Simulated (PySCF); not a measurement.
# CrI₅ (-3): ligand-field states, part 2 of 2

PySCF 2.14.0. Atoms count from 0. Earlier steps stand in the parts before.

## Step 5: Ligand-field states: state-averaged CASSCF (apical angle at 105°) in water

The job: settings as JSON, then the geometry in Å.

```
{"job": {"kind": "lf", "basis": {"metal": "x2c-TZVPall", "ligand": "x2c-SVPall"}, "nevpt": true, "solvent": "water", "reuse": true}, "charge": -3, "metal": "Cr", "open_shell": "d4"}
Cr     0.000000     0.000000     0.000000
I      0.000000     0.000000     2.800000
I      2.704592     0.000000    -0.724693
I     -2.704592     0.000000    -0.724693
I      0.000000     2.704592    -0.724693
I     -0.000000    -2.704592    -0.724693
```

Level: state-averaged CASSCF of the metal d shell, SC-NEVPT2 on the averaged canonical orbitals, state-interaction spin-orbit coupling.

The log of the run:

```text
basis functions 228, electrons 292, active (4e, 5o)
start from the orbitals of the previous structure
stage 1: DIIS on the effective Fock matrix, level shift 0.30
cycle   1  E = -36607.6402334478  dE = -3.661e+04  max|g| = 2.724e+00
cycle   2  E = -36610.1711175433  dE = -2.531e+00  max|g| = 4.812e-01
cycle   3  E = -36610.4662488172  dE = -2.951e-01  max|g| = 2.080e-01
cycle   4  E = -36610.4715012406  dE = -5.252e-03  max|g| = 2.290e-01
cycle   5  E = -36610.5157257715  dE = -4.422e-02  max|g| = 1.663e-01
cycle   6  E = -36610.5416670155  dE = -2.594e-02  max|g| = 1.138e-01
cycle   7  E = -36610.5623005606  dE = -2.063e-02  max|g| = 1.081e-01
cycle   8  E = -36610.5708382823  dE = -8.538e-03  max|g| = 8.438e-02
cycle   9  E = -36610.5683941537  dE =  2.444e-03  max|g| = 9.353e-02
cycle  10  E = -36610.5599741441  dE =  8.420e-03  max|g| = 1.427e-01
cycle  11  E = -36610.5378546530  dE =  2.212e-02  max|g| = 2.150e-01
cycle  12  E = -36610.4968485234  dE =  4.101e-02  max|g| = 2.710e-01
cycle  13  E = -36610.3868651199  dE =  1.100e-01  max|g| = 3.799e-01
cycle  14  E = -36610.1216831458  dE =  2.652e-01  max|g| = 6.369e-01
cycle  15  E = -36609.4890005950  dE =  6.327e-01  max|g| = 1.166e+00
stage 2: quasi-Newton rotations from the point of smallest gradient
cycle  17  E = -36610.5844690617  dE = -1.363e-02  max|g| = 3.169e-02
cycle  18  E = -36610.5857004778  dE = -1.231e-03  max|g| = 2.772e-02
cycle  19  E = -36610.5863128232  dE = -6.123e-04  max|g| = 2.033e-03
cycle  20  E = -36610.5863278503  dE = -1.503e-05  max|g| = 7.529e-04
cycle  21  E = -36610.5863295060  dE = -1.656e-06  max|g| = 2.154e-04
cycle  22  E = -36610.5863295774  dE = -7.143e-08  max|g| = 4.829e-05
cycle  23  E = -36610.5863295830  dE = -5.552e-09  max|g| = 1.060e-05
cycle  24  E = -36610.5863295833  dE = -2.910e-10  max|g| = 2.106e-06
converged average energy = -36610.5863295833

 mult deg   label        CASSCF/cm-1   NEVPT2/cm-1
   5   1   5B1                 0.0           0.0
   5   1   5A1              4246.9        5640.2
   5   2   5E               5862.7        7644.3
   5   1   5B2              5948.7        7841.5
   3   1   3A2             18169.9       16698.9
   3   2   3E              18519.6       17210.9
   3   1   3B1             19153.0       18219.8
   3   2   3E              20300.7       18585.9
   3   1   3A2             21289.5       19450.3
   3   1   3A1             21048.9       20544.8
   3   1   3B1             23295.1       21492.4
   3   1   3B2             22879.5       22689.0
   3   2   3E              23665.5       22961.6
   3   2   3E              23324.5       23657.3
   3   1   3A1             25271.5       23937.0
   1   1   1B2             27762.1       24833.6
   3   1   3A2             24688.2       25154.7
   3   2   3E              25555.6       25276.9
   3   1   3B2             25594.5       25277.7
   3   1   3B1             26397.5       25350.8
   3   2   3E              26502.7       25526.3
   1   1   1B1             27227.5       25538.7
   1   1   1A1             27272.4       25605.0
   1   2   1E              27336.6       25693.7
   1   2   1E              28873.5       25968.1
   3   1   3A1             27865.4       26986.6
   3   1   3A2             27248.4       27002.4
   3   2   3E              28374.7       28038.7
   1   1   1A1             31114.0       28076.4
   1   1   1A1             30566.7       28583.2
   1   1   1A2             30757.6       29125.8
   3   1   3B2             29879.9       29553.7
   1   1   1B1             30454.0       29620.6
   3   1   3A2             29546.8       29745.9
   3   1   3B1             33221.1       30260.1
   1   1   1B2             31371.5       30704.9
   3   1   3A1             33656.6       30724.6
   3   2   3E              30622.5       31107.2
   3   2   3E              34376.3       31413.1
   1   2   1E              32084.3       31536.9
   3   1   3B2             35184.7       32310.7
   1   2   1E              32819.5       32367.5
   1   1   1B1             35162.7       33182.1
   1   1   1A1             36108.8       34128.3
   1   1   1A2             34765.5       34238.5
   1   1   1B2             34121.1       34243.1
   1   1   1A1             38468.9       35626.5
   1   1   1B1             38715.3       36797.1
   1   2   1E              37398.3       37071.4
   1   2   1E              40558.3       38216.5
   1   1   1B2             42407.6       39412.3
   1   1   1A1             41133.5       39709.2
   1   1   1A2             44665.7       40535.4
   1   2   1E              44826.4       40599.6
   1   1   1B1             46761.6       43102.0
   1   2   1E              47565.0       44172.4
   1   1   1B2             46996.3       44502.1
   3   1   3A2             51754.1       45432.4
   3   2   3E              51649.6       45453.3
   3   1   3A2             53870.8       47934.9

spin-orbit levels / cm-1
      0.00  x2  5B1 1.00
      3.67  x2  5B1 1.00
      4.90  x1  5B1 1.00
   5625.94  x1  5A1 0.99
   5629.51  x2  5A1 0.99
   5640.25  x1  5A1 1.00
   5640.29  x1  5A1 1.00
   7526.68  x2  5E 1.00
   7559.15  x1  5E 0.91 5B2 0.09
   7571.83  x1  5E 0.90 5B2 0.09
   7599.47  x2  5E 0.79 5B2 0.21
   7616.01  x1  5E 0.69 5B2 0.30
   7719.09  x1  5E 1.00
   7745.02  x2  5E 0.90 5B2 0.10
   7875.98  x1  5B2 0.91 5E 0.09
   7876.98  x1  5B2 0.91 5E 0.09
   7936.40  x2  5B2 0.69 5E 0.31
   7946.92  x1  5B2 0.70 5E 0.30
  16697.10  x1  3A2 0.99
  16697.69  x2  3A2 1.00
  17159.78  x1  3E 0.99
  17170.41  x1  3E 1.00
  17213.94  x2  3E 1.00
  17248.22  x1  3E 1.00
  17262.01  x1  3E 1.00
  18218.84  x2  3B1 1.00
  18225.95  x1  3B1 1.00
  18382.35  x1  3E 0.93 3A2 0.06
  18462.44  x1  3E 1.00
  18556.23  x2  3E 0.95 3A2 0.04
```

Run time: 66 s. Hardware: 1 thread of Arm Neoverse V2, shared host; peak memory 0.8 GiB.

From this job:

```
             quantity     value
spin-orbit constant ζ  181 cm⁻¹
```

Powder susceptibility:

| T (K) | χT (cm³ K/mol) | μ(eff) |
| --- | --- | --- |
| 2 | 2.583 | 4.54 |
| 20 | 2.946 | 4.85 |
| 100 | 2.963 | 4.87 |
| 300 | 2.986 | 4.89 |

## Step 6: Ligand-field states: state-averaged CASSCF (apical angle at 110°) in water

The job: settings as JSON, then the geometry in Å.

```
{"job": {"kind": "lf", "basis": {"metal": "x2c-TZVPall", "ligand": "x2c-SVPall"}, "nevpt": true, "solvent": "water", "reuse": true}, "charge": -3, "metal": "Cr", "open_shell": "d4"}
Cr     0.000000     0.000000     0.000000
I      0.000000     0.000000     2.800000
I      2.631139     0.000000    -0.957656
I     -2.631139     0.000000    -0.957656
I      0.000000     2.631139    -0.957656
I     -0.000000    -2.631139    -0.957656
```

With the program's defaults for keys left out, this is: state-averaged CASSCF of the metal d shell, SC-NEVPT2 on the averaged canonical orbitals, state-interaction spin-orbit coupling.

The log of the run:

```text
basis functions 228, electrons 292, active (4e, 5o)
start from the orbitals of the previous structure
stage 1: DIIS on the effective Fock matrix, level shift 0.30
cycle   1  E = -36609.4849378482  dE = -3.661e+04  max|g| = 1.329e+00
cycle   2  E = -36610.4268759271  dE = -9.419e-01  max|g| = 2.715e-01
cycle   3  E = -36610.5404653767  dE = -1.136e-01  max|g| = 1.211e-01
cycle   4  E = -36610.5327782177  dE =  7.687e-03  max|g| = 1.162e-01
cycle   5  E = -36610.5321143741  dE =  6.638e-04  max|g| = 1.139e-01
cycle   6  E = -36610.5411292571  dE = -9.015e-03  max|g| = 9.153e-02
cycle   7  E = -36610.5467121543  dE = -5.583e-03  max|g| = 1.093e-01
cycle   8  E = -36610.5374923557  dE =  9.220e-03  max|g| = 1.437e-01
cycle   9  E = -36610.5126174627  dE =  2.487e-02  max|g| = 1.991e-01
cycle  10  E = -36610.4427483094  dE =  6.987e-02  max|g| = 3.188e-01
cycle  11  E = -36610.2643501220  dE =  1.784e-01  max|g| = 4.920e-01
cycle  12  E = -36609.7047314322  dE =  5.596e-01  max|g| = 9.981e-01
cycle  13  E = -36608.5017613292  dE =  1.203e+00  max|g| = 1.566e+00
cycle  14  E = -36607.2879251464  dE =  1.214e+00  max|g| = 1.674e+00
cycle  15  E = -36606.4697242223  dE =  8.182e-01  max|g| = 1.954e+00
stage 2: quasi-Newton rotations from the point of smallest gradient
cycle  17  E = -36610.5727923207  dE = -3.166e-02  max|g| = 2.348e-02
cycle  18  E = -36610.5746048630  dE = -1.813e-03  max|g| = 6.853e-03
cycle  19  E = -36610.5747166918  dE = -1.118e-04  max|g| = 3.919e-03
cycle  20  E = -36610.5747280909  dE = -1.140e-05  max|g| = 1.378e-03
cycle  21  E = -36610.5747307986  dE = -2.708e-06  max|g| = 2.304e-04
cycle  22  E = -36610.5747309422  dE = -1.436e-07  max|g| = 4.881e-05
cycle  23  E = -36610.5747309524  dE = -1.025e-08  max|g| = 1.489e-05
cycle  24  E = -36610.5747309531  dE = -6.839e-10  max|g| = 3.490e-06
converged average energy = -36610.5747309531

 mult deg   label        CASSCF/cm-1   NEVPT2/cm-1
   5   1   5B1                 0.0           0.0
   5   1   5A1              3977.0        6004.5
   5   2   5E               5115.0        7283.2
   5   1   5B2              5706.0        7550.5
   3   1   3A2             18135.5       17137.3
   3   2   3E              18593.6       17695.8
   3   1   3B1             19039.6       18267.3
   3   2   3E              20009.2       18793.3
   3   1   3A2             21132.7       19743.7
   3   1   3A1             20907.7       20735.3
   3   1   3B1             23135.0       21782.8
   3   1   3B2             22595.7       22872.2
   3   2   3E              23257.2       23172.1
   3   2   3E              22952.4       23374.6
   3   1   3A1             25051.0       24208.1
   3   1   3A2             24128.3       24655.1
   3   2   3E              25064.8       25010.4
   3   1   3B2             25295.2       25080.8
   3   1   3B1             25942.1       25390.1
   1   1   1B2             27663.6       25418.8
   3   2   3E              26035.3       25450.3
   1   1   1A1             27188.5       25780.7
   1   1   1B1             27170.5       25800.7
   1   2   1E              27272.4       25929.5
   1   2   1E              28693.0       26351.9
   3   1   3A2             26536.8       26492.4
   3   1   3A1             27585.3       27174.6
   3   2   3E              27677.9       27613.9
   1   1   1A1             30032.3       27902.6
   1   1   1A1             31093.2       29078.9
   1   1   1A2             30576.2       29399.1
   3   1   3B2             29289.2       29408.6
   3   1   3A2             29081.1       29775.9
   1   1   1B1             30186.9       29975.1
   3   1   3B1             32642.4       30264.4
   3   2   3E              29828.2       30745.4
   3   1   3A1             33344.5       30864.1
   1   1   1B2             31098.6       30948.8
   3   2   3E              33854.0       31349.6
   1   2   1E              32361.5       31871.8
   1   2   1E              31813.5       31974.5
   3   1   3B2             34712.3       32447.9
   1   1   1B1             34819.6       33356.1
   1   1   1A2             33749.9       33360.7
   1   1   1B2             33761.1       34082.4
   1   1   1A1             35789.7       34297.2
   1   1   1A1             38267.9       35933.6
   1   2   1E              36585.8       36543.3
   1   1   1B1             38187.0       36939.7
   1   2   1E              39949.1       38005.1
   1   1   1A1             40121.8       38810.2
   1   1   1B2             42067.4       39482.7
   1   1   1A2             44498.7       40663.1
   1   2   1E              44651.8       40850.8
   1   1   1B1             46260.6       43130.2
   1   2   1E              46770.8       44177.9
   1   1   1B2             46303.8       44584.0
   3   1   3A2             51642.8       45231.2
   3   2   3E              51419.8       45490.7
   3   1   3A2             53437.9       48338.9

spin-orbit levels / cm-1
      0.00  x2  5B1 1.00
      3.60  x2  5B1 1.00
      4.80  x1  5B1 1.00
   5980.87  x1  5A1 0.98
   5986.12  x2  5A1 0.98
   6002.09  x1  5A1 0.99
   6002.22  x1  5A1 0.99
   7165.93  x2  5E 0.99
   7203.19  x1  5E 0.94 5B2 0.05
   7224.99  x1  5E 0.92 5B2 0.06
   7257.63  x2  5E 0.85 5B2 0.14
   7281.06  x1  5E 0.77 5B2 0.22
   7361.82  x1  5E 0.99
   7393.73  x2  5E 0.92 5B2 0.08
   7578.98  x1  5B2 0.94 5E 0.05
   7579.92  x1  5B2 0.94 5E 0.06
   7624.01  x2  5B2 0.79 5E 0.21
   7633.70  x1  5B2 0.78 5E 0.22
  17134.56  x1  3A2 0.99
  17135.66  x2  3A2 1.00
  17656.41  x1  3E 1.00
  17663.49  x1  3E 1.00
  17700.89  x2  3E 1.00
  17723.18  x1  3E 1.00
  17739.13  x1  3E 1.00
  18266.90  x2  3B1 1.00
  18274.54  x1  3B1 1.00
  18583.48  x1  3E 0.94 3A2 0.06
  18659.71  x1  3E 1.00
  18764.90  x2  3E 0.96 3A2 0.04
```

Wall time 78 s (1 thread of Arm Neoverse V2, shared host); peak memory 0.78 GiB.

In short:

| quantity | value |
| --- | --- |
| spin-orbit constant ζ | 181 cm⁻¹ |

Powder susceptibility:

```csv
T (K),χT (cm³ K/mol),μ(eff)
2,2.584,4.55
20,2.941,4.85
100,2.959,4.86
300,2.983,4.88
```

## Step 7: The runs side by side

From the NEVPT2 states (cm⁻¹; the spread is that of the fitted one-electron ligand-field levels):

| step | setting | ground state | next state | orbital spread | Racah B | ζ | μ(eff), 300 K |
| --- | --- | --- | --- | --- | --- | --- | --- |
| 2 | as given | 5B1 | 5A1 at 5677 | 7054 | 791 | 182 | 4.89 |
| 3 | apical angle at 90 | 5B1 | 5A1 at 5705 | 7862 | 794 | 184 | 4.89 |
| 4 | apical angle at 95 | 5B1 | 5A1 at 5742 | 7538 | 793 | 183 | 4.89 |
| 5 | apical angle at 105 | 5B1 | 5A1 at 5640 | 6755 | 790 | 181 | 4.89 |
| 6 | apical angle at 110 | 5B1 | 5A1 at 6004 | 6480 | 797 | 181 | 4.88 |

## Step 8: Results

What follows sums up all 2 parts.

| quantity | value |
| --- | --- |
| spin-orbit constant ζ (step 2, state-averaged CASSCF in water) | 182 cm⁻¹ |
| ground multiplicity, μ(eff) at 300 K (step 2, 5 donors at 2.80 Å) | 5, 4.89 μB |
| ground multiplicity, μ(eff) at 300 K (step 3, 5 donors at 2.80 Å) | 5, 4.89 μB |
| ground multiplicity, μ(eff) at 300 K (step 4, 5 donors at 2.80 Å) | 5, 4.89 μB |
| ground multiplicity, μ(eff) at 300 K (step 5, 5 donors at 2.80 Å) | 5, 4.89 μB |
| ground multiplicity, μ(eff) at 300 K (step 6, 5 donors at 2.80 Å) | 5, 4.88 μB |

**Reading.** In step 2, χT goes from 2.58 at 2 K to 2.99 cm³ K/mol at 300 K, as higher levels fill or mix in. The spread of the ligand-field levels runs from 6480 cm⁻¹ (apical angle at 110) to 7862 cm⁻¹ (apical angle at 90); μ(eff) at 300 K: 4.88 to 4.89 μB.
